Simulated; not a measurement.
# One shape, several levels: doublet [BGeH5]−

We compute a comparison of 5 runs (UHF/STO-3G, UHF/3-21G, U-revPBE/aug-cc-pVDZ, U-wB97X/aug-cc-pVDZ, UCAM-B3LYP/aug-cc-pVDZ) of doublet [BGeH5]−. 

Program for the calculation: unnamed code.

48 further runs of the same task are left out: 48 set aside as unsound or not needed.

### 1 The structure to begin with

[BGeH5]− has 7 atoms, charge -1, and is taken as a doublet. As SMILES of the parent species, `[BH2][GeH3]`. The coordinates come from a PBE0-D4/def2-TZVP relaxation. That shape belongs to the parent species and isn't relaxed for this state.

Bond lengths: B1–Ge2 2.057 Å, B1–H3 1.195 Å, B1–H4 1.194 Å, Ge2–H5 1.542 Å, Ge2–H6 1.542 Å, Ge2–H7 1.538 Å. Angles: B1–Ge2–H5 109.6°, B1–Ge2–H6 109.7°, B1–Ge2–H7 114.9°, Ge2–B1–H3 119.1°, Ge2–B1–H4 122.6°, H5–Ge2–H6 106.6°, H5–Ge2–H7 107.9°, H6–Ge2–H7 107.9°, H3–B1–H4 118.3°.

### 2 A single-point energy at UHF/STO-3G (run 1)

in.yaml

```yaml
basis:
  gaussian:
    orbitals: STO-3G
crystal:
  periodic: [false, false, false]
  atoms:
    - symbol: B
      position_ang: [0.007500, -1.219800, 0.268100]
    - symbol: Ge
      position_ang: [0.048900, 0.786100, -0.183400]
    - symbol: H
      position_ang: [-1.044400, -1.784600, 0.312800]
    - symbol: H
      position_ang: [0.997700, -1.849300, 0.488600]
    - symbol: H
      position_ang: [-0.601100, 1.019700, -1.562200]
    - symbol: H
      position_ang: [-0.799800, 1.566200, 0.840700]
    - symbol: H
      position_ang: [1.452500, 1.413700, -0.210300]
accuracy: high
output:
  orbitals: {seedname: orbitals}
magnetization:
  spin_polarized: true
  initial_magnetization: 1
hamiltonian:
  xc: hf
total_charge: -1
```

The run is started by

```sh
dft run in.yaml --threads 1 --pin off --max-ram 3480MiB --events-out events.jsonl --progress --plain --runs-dir runs
```

Log:

```text
Warning: RAYON_NUM_THREADS=1 ignored (pool sized by the plan → 1); use --threads N
Functional definition: HF
  name "HF"
  exchange = exact_x
  correlation = 0
428 factors; integrals over basis functions are off by at most 5.9e-9 eV
mean field evaluation 1: about -56566.9673 eV, gradient 9.2e0 eV
mean field evaluation 2: about -56566.9937 eV, gradient 9.2e0 eV
mean field evaluation 4: about -56568.0152 eV, gradient 8.4e-1 eV
mean field evaluation 8: about -56568.0292 eV, gradient 1.1e-2 eV
mean field -56568.02919137 eV, -2078.8367295955 hartree, gradient 1.2e-8 eV, S^2 0.766422; 0 other end points of the search recorded, 0 dependent functions left out
reference -56568.02919137 eV, -2078.8367295955 hartree; 22, 21 occupied and 6, 7 virtual orbitals, 428 factors
Total energy: -56568.02919137 eV, -2078.8367295955 hartree
```

Run time: 0.18 s. Hardware: 1 thread of AMD EPYC 9R45 (Zen 5), shared host.

### 3 A single-point energy at UHF/3-21G (run 2)

run.yaml

```yaml
crystal:
  periodic: [false, false, false]
  atoms:
    - symbol: B
      position_ang: [0.007500, -1.219800, 0.268100]
    - symbol: Ge
      position_ang: [0.048900, 0.786100, -0.183400]
    - symbol: H
      position_ang: [-1.044400, -1.784600, 0.312800]
    - symbol: H
      position_ang: [0.997700, -1.849300, 0.488600]
    - symbol: H
      position_ang: [-0.601100, 1.019700, -1.562200]
    - symbol: H
      position_ang: [-0.799800, 1.566200, 0.840700]
    - symbol: H
      position_ang: [1.452500, 1.413700, -0.210300]
basis:
  gaussian:
    orbitals: 3-21G-spherical.json
total_charge: -1
magnetization:
  spin_polarized: true
  initial_magnetization: 1
hamiltonian:
  xc: hf
accuracy: high
output: {orbitals: {seedname: orbitals}}
```

The basis set 3-21G is read from a file made from the Basis Set Exchange's data (not shown).

The run is started by

```sh
dft run run.yaml --threads 1 --pin off --max-ram 3480MiB --events-out events.jsonl --progress --plain --runs-dir runs
```

Log:

```text
Warning: RAYON_NUM_THREADS=1 ignored (pool sized by the plan → 1); use --threads N
[... 4 set-up lines as earlier in the session ...]
773 factors; integrals over basis functions are off by at most 4.8e-9 eV
mean field evaluation 1: about -56944.1947 eV, gradient 9.6e0 eV
mean field evaluation 2: about -56944.3382 eV, gradient 9.7e0 eV
mean field evaluation 4: about -56945.3219 eV, gradient 8.8e-1 eV
mean field evaluation 8: about -56945.3382 eV, gradient 8.9e-4 eV
mean field evaluation 16: about -56945.3382 eV, gradient 2.5e-8 eV
mean field -56945.33821915 eV, -2092.7025806170 hartree, gradient 3.1e-8 eV, S^2 0.763868; 0 other end points of the search recorded, 0 dependent functions left out
reference -56945.33821915 eV, -2092.7025806170 hartree; 22, 21 occupied and 19, 20 virtual orbitals, 773 factors
Total energy: -56945.33821915 eV, -2092.7025806170 hartree
```

Run time: 0.32 s. Hardware: 1 thread of AMD EPYC 9R45 (Zen 5), shared host; peak memory 0.11 GiB.

Run 3 isn't shown in full; the table further down has it.

### 4 A single-point energy at U-wB97X/aug-cc-pVDZ (run 4)

job.yaml

```yaml
crystal:
  periodic: [false, false, false]
  atoms:
    - symbol: B
      position_ang: [0.007500, -1.219800, 0.268100]
    - symbol: Ge
      position_ang: [0.048900, 0.786100, -0.183400]
    - symbol: H
      position_ang: [-1.044400, -1.784600, 0.312800]
    - symbol: H
      position_ang: [0.997700, -1.849300, 0.488600]
    - symbol: H
      position_ang: [-0.601100, 1.019700, -1.562200]
    - symbol: H
      position_ang: [-0.799800, 1.566200, 0.840700]
    - symbol: H
      position_ang: [1.452500, 1.413700, -0.210300]
basis:
  gaussian:
    orbitals: aug-cc-pVDZ
total_charge: -1
magnetization:
  spin_polarized: true
  initial_magnetization: 1
output:
  orbitals: {seedname: orbitals}
accuracy: high
hamiltonian:
  xc: {name: wB97X}
```

The run is started by

```sh
dft run job.yaml --threads 1 --pin off --max-ram 3480MiB --events-out events.jsonl --progress --plain --runs-dir runs
```

Log:

```text
Warning: RAYON_NUM_THREADS=1 ignored (pool sized by the plan → 1); use --threads N
Functional definition: wB97X
  name "wB97X"
  parameter omega = 0.3/bohr
  parameter cx = 0.157706
  parameter cx1 = 0.726479
  parameter cx2 = 1.04760
  parameter cx3 = -5.70635
  parameter cx4 = 13.2794
  parameter css1 = -4.33879
  parameter css2 = 18.2308
  parameter css3 = -31.7430
  parameter css4 = 17.2901
  parameter cos1 = 2.37031
  parameter cos2 = -11.3995
  parameter cos3 = 6.58405
  parameter cos4 = -3.78132
  exchange = spin_sum(e_x_unif_sr(omega)*poly(b97_u_x, 1 - cx, cx1, cx2, cx3, cx4)) + cx*exact_x_sr(omega)
      + exact_x_lr(omega)
  correlation = spin_sum(e_c_pw_same_spin*poly(b97_u_same, 1, css1, css2, css3, css4))
      + integral(e_c_pw_opposite_spin*poly(b97_u_opposite, 1, cos1, cos2, cos3, cos4))
2078 factors; integrals over basis functions are off by at most 4.6e-9 eV
503 factors; integrals over basis functions are off by at most 2.3e-9 eV
mean field evaluation 1: about -57274.1986 eV, gradient 1.2e1 eV
mean field evaluation 2: about -57275.0171 eV, gradient 6.2e0 eV
mean field evaluation 4: about -57275.2639 eV, gradient 2.1e-1 eV
mean field evaluation 8: about -57275.2823 eV, gradient 1.3e-2 eV
mean field evaluation 16: about -57275.2823 eV, gradient 4.6e-5 eV
mean field -57275.28229125 eV, -2104.8278016227 hartree, gradient 6.7e-8 eV, S^2 0.754001; 0 other end points of the search recorded, 0 dependent functions left out
reference -57275.28228867 eV, -2104.8278015278 hartree; 22, 21 occupied and 82, 83 virtual orbitals, 2078 factors
Total energy: -57275.28228867 eV, -2104.8278015278 hartree
```

Wall time 28 s (1 thread of AMD EPYC 9R45 (Zen 5), shared host); peak memory 0.93 GiB.

### 5 A single-point energy at UCAM-B3LYP/aug-cc-pVDZ (run 5)

run.yaml

```yaml
crystal:
  periodic: [false, false, false]
  atoms:
    - {symbol: B, position_ang: [0.007500, -1.219800, 0.268100]}
    - {symbol: Ge, position_ang: [0.048900, 0.786100, -0.183400]}
    - {symbol: H, position_ang: [-1.044400, -1.784600, 0.312800]}
    - {symbol: H, position_ang: [0.997700, -1.849300, 0.488600]}
    - {symbol: H, position_ang: [-0.601100, 1.019700, -1.562200]}
    - {symbol: H, position_ang: [-0.799800, 1.566200, 0.840700]}
    - {symbol: H, position_ang: [1.452500, 1.413700, -0.210300]}
basis:
  gaussian: {orbitals: aug-cc-pVDZ}
total_charge: -1
magnetization: {spin_polarized: true, initial_magnetization: 1}
hamiltonian: {xc: {name: CAM-B3LYP}}
accuracy: high
output: {orbitals: {seedname: orbitals}}
```

The run is started by

```sh
dft run run.yaml --threads 1 --pin off --max-ram 3480MiB --events-out events.jsonl --progress --plain --runs-dir runs
```

Log:

```text
Warning: RAYON_NUM_THREADS=1 ignored (pool sized by the plan → 1); use --threads N
Functional definition: CAM-B3LYP
  name "CAM-B3LYP"
  parameter alpha = 0.19
  parameter beta = 0.46
  parameter omega = 0.33/bohr
  parameter ac = 0.81
  exchange = (1 - alpha - beta)*b88_x + beta*b88_x_sr(omega) + alpha*exact_x + beta*exact_x_lr(omega)
  correlation = (1 - ac)*vwn5_c + ac*lyp_c
2078 factors; integrals over basis functions are off by at most 4.6e-9 eV
553 factors; integrals over basis functions are off by at most 2.1e-9 eV
mean field evaluation 1: about -57275.6031 eV, gradient 1.4e1 eV
mean field evaluation 2: about -57276.1677 eV, gradient 1.1e1 eV
mean field evaluation 4: about -57276.9526 eV, gradient 4.5e-1 eV
mean field evaluation 8: about -57276.9743 eV, gradient 8.2e-3 eV
mean field evaluation 16: about -57276.9743 eV, gradient 1.8e-5 eV
mean field -57276.97426750 eV, -2104.8899806029 hartree, gradient 8.7e-8 eV, S^2 0.753414; 2 other end points of the search recorded, 0 dependent functions left out
reference -57276.97428577 eV, -2104.8899812746 hartree; 22, 21 occupied and 82, 83 virtual orbitals, 2078 factors
Total energy: -57276.97428577 eV, -2104.8899812746 hartree
```

Run time: 10 s. Hardware: 1 thread of AMD EPYC 9R45 (Zen 5), shared host; peak memory 0.57 GiB.

### 6 The series

| run | level | energy (Eh) | HOMO energy (eV) | LUMO energy (eV) | ⟨S²⟩ | wall time |
| --- | --- | --- | --- | --- | --- | --- |
| 1 | UHF/STO-3G | -2078.836730 | 3.23 | 17.67 | 0.766 | 0.18 s |
| 2 | UHF/3-21G | -2092.702581 | -0.51 | 9.22 | 0.764 | 0.32 s |
| 3 | U-revPBE/aug-cc-pVDZ | -2104.627517 | 1.89 | 2.68 | 0.754 | 9 s |
| 4 | U-wB97X/aug-cc-pVDZ | -2104.827802 | -0.68 | 4.03 | 0.754 | 28 s |
| 5 | UCAM-B3LYP/aug-cc-pVDZ | -2104.889981 | 0.16 | 3.42 | 0.753 | 10 s |

### 7 Results

| quantity | value |
| --- | --- |
| run 5: total energy | -2104.88998 Eh |
| run 5: HOMO energy (highest over α and β) | 0.16 eV |
| run 5: LUMO energy (lowest over α and β) | 3.42 eV |
| run 5: ⟨S²⟩ | 0.753 |

Totals of different functionals can't be ranked against each other. In runs 1, 3, 5 the HOMO lies above zero, so the outermost electron may be held by the basis alone. In run 1 the basis is minimal, so the values are rough. All runs together took 48 s, the longest 28 s.
